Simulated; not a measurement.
# AgF: how the settings move a single-point run

Question: which choices in the input matter for AgF? The cell is built on a prototype (CsCl type) and needn't be the phase found in nature.

Computed with an electronic-structure code (reference: DFT, r2SCAN, plane waves, PAW, unless a step's input says otherwise).

2 further runs of the same task are left out: 2 that didn't finish.

### 1 The system as given

It takes space group Pm-3m (No. 221, cubic). Conventional cell: a = 2.976 Å, b = 2.976 Å, c = 2.976 Å, α = 90.00°, β = 90.00°, γ = 90.00°. Around Ag (site symmetry m-3m) lie 8 F at 2.58 Å. F (site symmetry m-3m) has 8 Ag at 2.58 Å as nearest neighbours.

Structure file:

```cif
data_structure
_symmetry_space_group_name_H-M 'Pm-3m'
_symmetry_Int_Tables_number 221
_cell_length_a 2.9756
_cell_length_b 2.9756
_cell_length_c 2.9756
_cell_angle_alpha 90.000
_cell_angle_beta 90.000
_cell_angle_gamma 90.000
_cell_volume 26.35
loop_
_atom_site_label
_atom_site_type_symbol
_atom_site_symmetry_multiplicity
_atom_site_Wyckoff_symbol
_atom_site_fract_x
_atom_site_fract_y
_atom_site_fract_z
_atom_site_occupancy
Ag1 Ag 1 a 0.00000 0.00000 0.00000 1
F1 F 1 b 0.50000 0.50000 0.50000 1
```

### 2 The reference run

Input file input.yaml:

```yaml
crystal:
  lattice:
    - [2.9756423061, 0.0, 0.0]
    - [0.0, 2.9756423061, 0.0]
    - [0.0, 0.0, 2.9756423061]
  atoms:
    - { symbol: Ag, position: [0.0, 0.0, 0.0] }
    - { symbol: F, position: [0.5, 0.5, 0.5] }
kpoints:
  mp_grid: { grid: [6, 6, 6] }
hamiltonian:
  xc: r2scan
scf:
  occupations: { method: fermi_dirac, width: 0.02 }
  n_extra_bands: 4
output:
  forces: true
  stress: true
  eigenvalues: true
  write_density: true
  write_potential: true
  elf: true
  volumetric_format: npy
```

The run is started by

```
dft run input.yaml --threads 4 --pin off --max-ram 3686MiB --backend cpu --events-out ev --progress --plain --runs-dir out
```

Standard output, shortened:

```text
Warning: RAYON_NUM_THREADS=4 ignored (pool sized by the plan → 4); use --threads N
scf.n_extra_bands = 4 over 13 filled bands (N_el = 26.0): the run solves 17 bands
[...]
Pseudopotentials: kind: paw
Pseudopotential: Ag, paw, valence charge 19, recommended cutoff 500 eV (meta_gga), Ag.paw
Pseudopotential: F, paw, valence charge 7, recommended cutoff 500 eV (meta_gga), F.paw
Functional definition: r2SCAN
[...]
Crystal: 2 atoms, lattice volume = 26.348 Å³
Basis set: ecut = 500 eV, 691 PW (Γ), exchange–correlation on 96×96×96 points (64 copies of the dense FFT grid, shifted against one another)
Bands: 17, of which v1, the nominal top of the filled ones, is band 13 counted from 1 (12 counted from 0)
Symmetry: 48 space group operations
Space group: Pm-3m (ITA 221), of the structure as read, at distance tolerance 3.0e-5 Å
k-points: 20 of 216
[...]
SCF iter   1: F=—  HF=-8413.090159 eV  |F-HF|=—  |Δ(HF+E_count)|=         —  Δρ=1.45e-2  dr2=4.76e-2  dr2_τ=2.71e-2  ethr=1.77e-3  ⟨swp⟩=5.0  Hψ=1520  notcnv=0
[...]
SCF iter   7: F=-8413.089266 eV  HF=-8413.089266 eV  |F-HF|=8.24e-10  |Δ(HF+E_count)|=   2.54e-8  Δρ=4.19e-6  dr2=1.22e-9  dr2_τ=7.88e-10  ethr=3.85e-10  ⟨swp⟩=8.2  Hψ=2111  notcnv=0
[...]
SCF converged after 7 iterations
Free energy (F): -8413.089266 eV
[...]
E sigma→0 (E₀):  -8413.089044 eV
Entropy (-TS):   -0.000445 eV (-0.222 meV/atom)
Fermi energy:    10.376172 eV
[...]
--- Forces (eV/Å), atoms counted from 1 ---
  atom   1  Ag    -0.00000000    -0.00000000     0.00000000
  atom   2  F      0.00000000     0.00000000     0.00000000
[...]
--- Stress (GPa, compression-positive) ---
        0.009979       0.000000       0.000000
        0.000000       0.009979       0.000000
        0.000000       0.000000       0.009979
  P = ⅓ Tr σ = 0.0100 GPa (0.100 kbar)
--- Band table (eV; the first three rows and the last of 20) ---
  k-point 0: bands = ["-81.0117", "-43.6743", "-43.6743", "-43.6743", "-12.6353", "7.5287", "7.5287", "7.6238", "7.6238", "7.6238", "9.5332", "9.5332", "9.5332", "10.3764", "28.0447", "28.0447", "28.4160"]
[...]
```

Wall time 1.8 s (4 threads of an x86-64 CPU, shared host); peak memory 0.38 GiB.

### 3 Changed: mp_grid.shift [0, 0, 0.5]

Edit input.yaml of step 2 so:

```diff
@@ -9,3 +9,3 @@
 kpoints:
-  mp_grid: { grid: [6, 6, 6] }
+  mp_grid: { grid: [6, 6, 6], shift: [0, 0, 0.5] }
 hamiltonian:
@@ -19,5 +19 @@
   eigenvalues: true
-  write_density: true
-  write_potential: true
-  elf: true
-  volumetric_format: npy
```

The run is started by

```
dft run input.yaml --threads 4 --pin off --max-ram 3686MiB --backend cpu --events-out ev --progress --plain --runs-dir out
```

Standard output, shortened:

```text
Warning: crystal.symmetry: narrowed to the stabiliser of the k-point mesh — unitary ops 48 → 16; excluded 32 operations that carry a point of the 6×6×6 mesh (shift [0, 0, 0.5]) off the mesh (the run samples exactly the mesh kpoints.mp_grid names, as under crystal.symmetry.detect: false, [...]
Warning: RAYON_NUM_THREADS=4 ignored (pool sized by the plan → 4); use --threads N
scf.n_extra_bands = 4 over 13 filled bands (N_el = 26.0): the run solves 17 bands
[...]
Pseudopotentials: kind: paw
Pseudopotential: Ag, paw, valence charge 19, recommended cutoff 500 eV (meta_gga), Ag.paw
Pseudopotential: F, paw, valence charge 7, recommended cutoff 500 eV (meta_gga), F.paw
Functional definition: r2SCAN
[...]
Crystal: 2 atoms, lattice volume = 26.348 Å³
Basis set: ecut = 500 eV, 691 PW (Γ), exchange–correlation on 96×96×96 points (64 copies of the dense FFT grid, shifted against one another)
Bands: 17, of which v1, the nominal top of the filled ones, is band 13 counted from 1 (12 counted from 0)
Symmetry: 16 space group operations
k-points: 30 of 216
[...]
SCF iter   1: F=—  HF=-8413.090826 eV  |F-HF|=—  |Δ(HF+E_count)|=         —  Δρ=1.45e-2  dr2=4.73e-2  dr2_τ=2.71e-2  ethr=1.77e-3  ⟨swp⟩=5.0  Hψ=2281  notcnv=0
[...]
SCF iter   7: F=-8413.089835 eV  HF=-8413.089835 eV  |F-HF|=9.17e-10  |Δ(HF+E_count)|=   6.67e-8  Δρ=3.99e-6  dr2=1.34e-9  dr2_τ=7.29e-10  ethr=3.85e-10  ⟨swp⟩=5.0  Hψ=2145  notcnv=0
[...]
SCF converged after 7 iterations
Free energy (F): -8413.089835 eV
[...]
E sigma→0 (E₀):  -8413.089835 eV
Entropy (-TS):   -0.000000 eV (-0.000 meV/atom)
Fermi energy:    10.503728 eV
[...]
--- Forces (eV/Å), atoms counted from 1 ---
  atom   1  Ag    -0.00000000    -0.00000000     0.00000000
  atom   2  F      0.00000000    -0.00000000     0.00000000
[...]
--- Stress (GPa, compression-positive) ---
        0.042178       0.000000       0.000000
        0.000000       0.042178       0.000000
        0.000000       0.000000       0.008612
  P = ⅓ Tr σ = 0.0310 GPa (0.310 kbar)
--- Band table (eV; the first three rows and the last of 30) ---
  k-point 0: bands = ["-81.0043", "-43.6721", "-43.6672", "-43.6672", "-12.6180", "7.1264", "7.5471", "7.5701", "7.5701", "7.8692", "9.5429", "9.5861", "9.5861", "10.7070", "26.4061", "27.9993", "28.4430"]
[...]
```

It took 1.9 s on 4 threads of an x86-64 CPU, shared host; peak memory 0.38 GiB.

Changing the k-point mesh moves the energy by -0.3 meV/atom, and the gap on the mesh goes from 0.04 to 0.43 eV. Sampling errors of the energy have no fixed sign. A gap read on a mesh depends on which points the mesh holds, and a coarse mesh shifts the density too.

### 4 Variant: dispersion d4

Edit input.yaml of step 2 so:

```diff
@@ -12,2 +12,3 @@
   xc: r2scan
+  dispersion: d4
 scf:
@@ -19,5 +20 @@
   eigenvalues: true
-  write_density: true
-  write_potential: true
-  elf: true
-  volumetric_format: npy
```

The run is started by

```
dft run input.yaml --threads 4 --pin off --max-ram 3686MiB --backend cpu --events-out ev --progress --plain --runs-dir out
```

Standard output, shortened:

```text
Warning: RAYON_NUM_THREADS=4 ignored (pool sized by the plan → 4); use --threads N
scf.n_extra_bands = 4 over 13 filled bands (N_el = 26.0): the run solves 17 bands
[...]
Pseudopotentials: kind: paw
Pseudopotential: Ag, paw, valence charge 19, recommended cutoff 500 eV (meta_gga), Ag.paw
Pseudopotential: F, paw, valence charge 7, recommended cutoff 500 eV (meta_gga), F.paw
Functional definition: r2SCAN
[...]
Crystal: 2 atoms, lattice volume = 26.348 Å³
Basis set: ecut = 500 eV, 691 PW (Γ), exchange–correlation on 96×96×96 points (64 copies of the dense FFT grid, shifted against one another)
Bands: 17, of which v1, the nominal top of the filled ones, is band 13 counted from 1 (12 counted from 0)
Symmetry: 48 space group operations
Space group: Pm-3m (ITA 221), of the structure as read, at distance tolerance 3.0e-5 Å
k-points: 20 of 216
[...]
SCF iter   1: F=—  HF=-8413.309231 eV  |F-HF|=—  |Δ(HF+E_count)|=         —  Δρ=1.45e-2  dr2=4.76e-2  dr2_τ=2.71e-2  ethr=1.77e-3  ⟨swp⟩=5.0  Hψ=1520  notcnv=0
[...]
SCF iter   7: F=-8413.308338 eV  HF=-8413.308338 eV  |F-HF|=8.22e-10  |Δ(HF+E_count)|=   2.56e-8  Δρ=4.19e-6  dr2=1.22e-9  dr2_τ=7.87e-10  ethr=3.85e-10  ⟨swp⟩=5.0  Hψ=1435  notcnv=0
[...]
SCF converged after 7 iterations
Free energy (F): -8413.308338 eV
[...]
E sigma→0 (E₀):  -8413.308116 eV
Entropy (-TS):   -0.000445 eV (-0.222 meV/atom)
Fermi energy:    10.376172 eV
[...]
--- Forces (eV/Å), atoms counted from 1 ---
  atom   1  Ag    -0.00000000     0.00000000    -0.00000000
  atom   2  F      0.00000000    -0.00000000     0.00000000
[...]
--- Stress (GPa, compression-positive) ---
       -1.171030      -0.000000       0.000000
       -0.000000      -1.171030       0.000000
        0.000000       0.000000      -1.171030
  P = ⅓ Tr σ = -1.1710 GPa (-11.710 kbar)
--- Band table (eV; the first three rows and the last of 20) ---
  k-point 0: bands = ["-81.0117", "-43.6743", "-43.6743", "-43.6743", "-12.6353", "7.5287", "7.5287", "7.6238", "7.6238", "7.6238", "9.5332", "9.5332", "9.5332", "10.3764", "28.0447", "28.0447", "28.4160"]
[...]
```

Wall time 1.7 s (4 threads of an x86-64 CPU, shared host); peak memory 0.38 GiB.

The energy moves by -109.5 meV/atom, nearly all of it the dispersion term itself (-109.5 meV/atom); that offset belongs to the model and is no gain or loss of stability; the pressure goes from 0.0 to -1.2 GPa.

### 5 Variant: ecutwfc 250

Edit input.yaml of step 2 so:

```diff
@@ -19,5 +19,3 @@
   eigenvalues: true
-  write_density: true
-  write_potential: true
-  elf: true
-  volumetric_format: npy
+basis:
+  ecutwfc: 250
```

The run is started by

```
dft run input.yaml --threads 4 --pin off --max-ram 3686MiB --backend cpu --events-out ev --progress --plain --runs-dir out
```

Standard output, shortened:

```text
Warning: basis.ecutwfc = 250 eV is below the records' recommended 500 eV, and the density's cutoff is lower with it unless basis.ecutrho_ratio is high enough to keep the records' density cutoff: compare with a run at a higher cutoff
Warning: RAYON_NUM_THREADS=4 ignored (pool sized by the plan → 4); use --threads N
scf.n_extra_bands = 4 over 13 filled bands (N_el = 26.0): the run solves 17 bands
[...]
Pseudopotentials: kind: paw
Pseudopotential: Ag, paw, valence charge 19, recommended cutoff 500 eV (meta_gga), Ag.paw
Pseudopotential: F, paw, valence charge 7, recommended cutoff 500 eV (meta_gga), F.paw
Functional definition: r2SCAN
[...]
Crystal: 2 atoms, lattice volume = 26.348 Å³
Basis set: ecut = 250 eV, 251 PW (Γ), exchange–correlation on 64×64×64 points (64 copies of the dense FFT grid, shifted against one another)
Bands: 17, of which v1, the nominal top of the filled ones, is band 13 counted from 1 (12 counted from 0)
Symmetry: 48 space group operations
Space group: Pm-3m (ITA 221), of the structure as read, at distance tolerance 3.0e-5 Å
k-points: 20 of 216
[...]
SCF iter   1: F=—  HF=-8408.949829 eV  |F-HF|=—  |Δ(HF+E_count)|=         —  Δρ=7.55e-2  dr2=3.79e-1  dr2_τ=1.27e-1  ethr=1.77e-3  ⟨swp⟩=4.5  Hψ=1448  notcnv=0
[...]
SCF iter   8: F=-8408.900352 eV  HF=-8408.900352 eV  |F-HF|=9.46e-11  |Δ(HF+E_count)|=  5.09e-11  Δρ=8.59e-7  dr2=1.59e-10  dr2_τ=1.93e-11  ethr=1.29e-10  ⟨swp⟩=1.8  Hψ=1035  notcnv=0
[...]
SCF converged after 8 iterations
Free energy (F): -8408.900352 eV
[...]
E sigma→0 (E₀):  -8408.900175 eV
Entropy (-TS):   -0.000354 eV (-0.177 meV/atom)
Fermi energy:    10.659228 eV
[...]
--- Forces (eV/Å), atoms counted from 1 ---
  atom   1  Ag    -0.00000000     0.00000000     0.00000000
  atom   2  F      0.00000000     0.00000000     0.00000000
[...]
--- Stress (GPa, compression-positive) ---
        6.136952      -0.000000       0.000000
        0.000000       6.136952       0.000000
       -0.000000       0.000000       6.136952
  P = ⅓ Tr σ = 6.1370 GPa (61.370 kbar)
--- Band table (eV; the first three rows and the last of 20) ---
  k-point 0: bands = ["-81.5530", "-44.1239", "-44.1239", "-44.1239", "-13.1713", "7.3579", "7.3579", "7.3579", "7.3698", "7.3698", "9.2982", "9.2982", "9.2982", "10.3389", "28.0913", "28.0913", "28.5604"]
[...]
```

Wall time 1.1 s (4 threads of an x86-64 CPU, shared host); peak memory 0.32 GiB.

Changing the cutoff moves the energy by +2.09 eV/atom, and the pressure goes from 0.0 to 6.1 GPa and the gap on the mesh closes (it was 0.04 eV). The lower cutoff gives the higher energy: the smaller basis describes the state less well. The log warns that the cutoff is under what these potentials recommend, so the shift is basis error.

[end of part 1 of 2]
